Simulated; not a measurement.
# Ti4ClO2: the cost of one run

Computed with an electronic-structure code (DFT PBE, scalar-relativistic, plane waves, PAW, unless a step's input says otherwise).

3 further runs of the same task are left out: 1 for a known fault of the program, 2 set aside as unsound or not needed.

## 1. The system as given

It takes space group P-3m1 (No. 164, trigonal). Conventional cell: a = 2.919 Å, b = 2.919 Å, c = 4.713 Å, α = 90.00°, β = 90.00°, γ = 120.00°. Ti (site symmetry 3m) has 3 O at 2.14 Å as nearest neighbours. O (site symmetry -3m) has 6 Ti at 2.14 Å as nearest neighbours.

As a file:

```xyz
3
Lattice="2.9194 0.0000 0.0000 -1.4597 2.5283 0.0000 0.0000 0.0000 4.7130" Properties=species:S:1:pos:R:3 pbc="T T T"
Ti    1.4597    0.8428    1.3137
Ti    0.0000    1.6855    3.3993
O     0.0000    0.0000    0.0000
```

Source of the structure: the Crystallography Open Database.

## 6. Plan of the scan

Atoms count from 1 in the order of the input.

Cl is moved over the surface cell; relaxed at each place: the height of the adsorbate's atoms; substrate rigid; the origin of the map has the adsorbate above Ti6.

First coordinate, position of Cl7 along the first surface vector, from above Ti6: 6 values from 0.000 to 0.833, periodic. Second coordinate, position of Cl7 along the second surface vector, from above Ti6: 6 values from 0.000 to 0.833, periodic.

Relaxed at each point: the height of the adsorbate's atoms; substrate rigid. Points are written as (first, second).

The two vectors of the plane (Å): (2.979, 0.000, 0.000); (-1.489, 2.580, 0.000).

(The set-up runs are not shown.)

## 7. Point (0/6, 0/6) of the map's two axes

The input, input.yaml:

```yaml
crystal:
  lattice:
    - [2.9788563635, 0.0, 0.0]
    - [-1.4894281818, 2.579765285, 0.0]
    - [0.0, 0.0, 22.8294033646]
  atoms:
    - { symbol: Ti, position: [0.3333333333, 0.6666666667, 0.1752126385] }
    - { symbol: O, position: [0.0, 0.0, 0.2312502662] }
    - { symbol: Ti, position: [0.6666666667, 0.3333333333, 0.2872878939] }
    - { symbol: Ti, position: [0.3333333333, 0.6666666667, 0.3868265944] }
    - { symbol: O, position: [0.0, 0.0, 0.440822189] }
    - { symbol: Ti, position: [0.6666666667, 0.3333333333, 0.4962636642] }
    - { symbol: Cl, position: [0.6666666667, 0.3333333333, 0.6110279424] }
basis:
  ecutwfc: 420
kpoints:
  mp_grid: { grid: [9, 9, 1] }
hamiltonian:
  xc: pbe
  pseudopotentials: { kind: paw, paw: { folder: soft_1 } }
scf:
  occupations: { method: gaussian, width: 0.1 }
output:
  forces: true
  eigenvalues: true
  write_density: true
  write_potential: true
  elf: true
  volumetric_format: npy
relax:
  adjacent_minimum: "off"
  f_tol: 0.025
  max_steps: 16
  constraints: [{ sites: [0, 1, 2, 3, 4, 5] }, { sites: [6], fix: xy }]
efield:
  axis: 3
  dipole_correction: true
  ramp_width: 0.04
```

On the command line:

```
> dft run input.yaml --threads 2 --pin off --max-ram 6144MiB --backend cpu --events-out ev --progress --plain --runs-dir out
```

What time and memory should one allow on 2 threads of Intel Xeon Platinum 8259CL at 2.50GHz (Skylake/Cascade Lake), shared host?

About 40 s, with a peak of 0.51 GiB.
